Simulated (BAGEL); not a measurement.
**HF/3-21G (density fitting with qzvpp-jkfit) run of GaHCl2 (SMILES [Cl][GaH][Cl])**

What is the vertical singlet–triplet gap of GaHCl2 at HF/3-21G (density fitting with qzvpp-jkfit)? 

Program for the calculation: BAGEL 1.2.2.

1 further run of the same task is left out (it didn't finish).

## (1) The molecule

The species is GaHCl2 (4 atoms), meant as a singlet with charge 0. As SMILES, `[Cl][GaH][Cl]`. The shape is that of a PBE0-D4/def2-TZVP optimisation.

Bond lengths: Cl1–Ga2 2.128 Å, Ga2–Cl3 2.128 Å, Ga2–H4 1.545 Å. Angles: Cl1–Ga2–Cl3 115.1°, Cl1–Ga2–H4 122.4°, Cl3–Ga2–H4 122.4°.

## (2) A single-point energy at HF/3-21G (density fitting with qzvpp-jkfit)

Input file calc.json:

```json
{ "bagel" : [

{
  "title" : "molecule",
  "basis" : "3-21g",
  "df_basis" : "qzvpp-jkfit",
  "angstrom" : true,
  "geometry" : [
    { "atom" : "Cl", "xyz" : [   -1.941100,   -0.099200,   -0.563400 ] },
    { "atom" : "Ga", "xyz" : [    0.104300,    0.143900,   -0.029400 ] },
    { "atom" : "Cl", "xyz" : [    1.031000,   -1.579900,    0.805800 ] },
    { "atom" : "H", "xyz" : [    0.861300,    1.474900,   -0.233300 ] }
  ]
},
{
  "title" : "hf"
},
{
  "title" : "print",
  "file" : "orbitals.molden",
  "orbitals" : true
}

]}
```

Launch:

```bash
BAGEL_NUM_THREADS=1 BAGEL calc.json > calc.out
```

What it wrote:

```text
* using 1 threads per process

  ===============================================================
  ===============================================================

  *** Geometry ***

  { "atom" : "Cl", "xyz" : [     -3.668147,     -0.187461,     -1.064672 ] },
  { "atom" : "Ga", "xyz" : [      0.197098,      0.271932,     -0.055558 ] },
  { "atom" : "Cl", "xyz" : [      1.948308,     -2.985578,      1.522741 ] },
  { "atom" : "H", "xyz" : [      1.627621,      2.787157,     -0.440873 ] },

  Number of auxiliary basis functions:      540

  Since a DF basis is specified, we compute 2- and 3-index integrals:
    o Being stored without compression. Storage requirement is 0.011 GB

  Number of basis functions:       50
  Number of electrons      :       66

    * METHOD: MOLECULE                             0.24

  *** RHF ***

  === Nuclear Repulsion ===
   320.8837562877

      * DIIS with orbital gradients will be used.

  === RHF iteration (3-21g) ===
      0      -2829.06817617          0.00967573           0.08
      1      -2829.12170835          0.00351292           0.07
      2      -2829.12842310          0.00060111           0.07
      3      -2829.12872226          0.00006248           0.07
      4      -2829.12872661          0.00001487           0.07
      5      -2829.12872687          0.00000239           0.07
      6      -2829.12872687          0.00000033           0.07
      7      -2829.12872687          0.00000008           0.07
      8      -2829.12872687          0.00000001           0.07
      9      -2829.12872687          0.00000000           0.07
    * SCF iteration converged.

    * Permanent dipole moment:
           (   -0.562978,    -0.989753,     0.151511) a.u.

    * METHOD: HF                                   0.88

    * METHOD: PRINT                                0.01

  ===============================================================
```

Wall time 1.3 s (1 thread of Arm Neoverse V1, shared host); peak memory 0.094 GiB.

## (3) The triplet

Input file input.json:

```json
{ "bagel": [

{
  "title": "molecule",
  "basis": "3-21g",
  "df_basis": "qzvpp-jkfit",
  "angstrom": true,
  "geometry": [
    { "atom": "Cl", "xyz": [      -1.941100,      -0.099200,      -0.563400 ] },
    { "atom": "Ga", "xyz": [       0.104300,       0.143900,      -0.029400 ] },
    { "atom": "Cl", "xyz": [       1.031000,      -1.579900,       0.805800 ] },
    { "atom": "H", "xyz": [       0.861300,       1.474900,      -0.233300 ] }
  ]
},

{ "title": "uhf", "nopen": 2 },

{ "title": "print", "file": "orbitals.molden", "orbitals": true }

]}
```

Launch:

```bash
BAGEL_NUM_THREADS=1 BAGEL input.json > input.out
```

What it wrote:

```text
* using 1 threads per process

  ===============================================================
  ===============================================================

  *** Geometry ***

  { "atom" : "Cl", "xyz" : [     -3.668147,     -0.187461,     -1.064672 ] },
  { "atom" : "Ga", "xyz" : [      0.197098,      0.271932,     -0.055558 ] },
  { "atom" : "Cl", "xyz" : [      1.948308,     -2.985578,      1.522741 ] },
  { "atom" : "H", "xyz" : [      1.627621,      2.787157,     -0.440873 ] },

  Number of auxiliary basis functions:      540

  Since a DF basis is specified, we compute 2- and 3-index integrals:
    o Being stored without compression. Storage requirement is 0.011 GB

  Number of basis functions:       50
  Number of electrons      :       66

    * METHOD: MOLECULE                             0.23

  *** Open-shell HF ***

  === Nuclear Repulsion ===
   320.8837562877

      * DIIS with orbital gradients will be used.

  === UHF iteration (3-21g) ===
      0      -2828.78531515          0.01859873           0.15
      1      -2828.84557604          0.00920622           0.14
      2      -2828.85787642          0.00403430           0.14
      3      -2828.86106168          0.00117027           0.14
      4      -2828.86234846          0.00058936           0.14
      5      -2828.86274673          0.00043080           0.14
      6      -2828.86316978          0.00025886           0.14
      7      -2828.86335658          0.00007205           0.14
      8      -2828.86336466          0.00003024           0.14
      9      -2828.86336512          0.00001758           0.14
     10      -2828.86336566          0.00001150           0.14
     11      -2828.86336604          0.00001212           0.14
     12      -2828.86336522          0.00000624           0.14
     13      -2828.86336502          0.00000208           0.14
     14      -2828.86336503          0.00000063           0.14
     15      -2828.86336503          0.00000015           0.14
     16      -2828.86336503          0.00000007           0.14
     17      -2828.86336503          0.00000004           0.14
     18      -2828.86336503          0.00000003           0.14
     19      -2828.86336503          0.00000003           0.14
     20      -2828.86336503          0.00000003           0.14
     21      -2828.86336503          0.00000002           0.14
     22      -2828.86336503          0.00000002           0.14
     23      -2828.86336503          0.00000001           0.14
     24      -2828.86336503          0.00000001           0.14
     25      -2828.86336503          0.00000000           0.14
    * SCF iteration converged.

    * S^2 (UHF) is 2.0154

    * Permanent dipole moment:
           (   -0.895438,    -1.574652,     0.240918) a.u.

    * METHOD: UHF                                  3.79

    * METHOD: PRINT                                0.01

  ===============================================================
```

It took 4.2 s on 1 thread of Arm Neoverse V1, shared host; peak memory 0.094 GiB.

## (4) Summary of results

Level: HF/3-21G (density fitting with qzvpp-jkfit).

| quantity | value |
| --- | --- |
| singlet: total energy | -2829.12873 Eh |
| singlet: dipole moment | 2.92 D |
| singlet: HOMO energy | -12.52 eV |
| singlet: LUMO energy | 0.73 eV |
| singlet: HOMO–LUMO gap | 13.25 eV |
| triplet: total energy | -2828.86337 Eh |
| triplet: dipole moment | 4.64 D |
| triplet: ⟨S²⟩ | 2.015 |
| vertical energy of the triplet above the singlet | 7.221 eV |

At this shape the triplet lies 7.22 eV (697 kJ/mol) above the singlet.
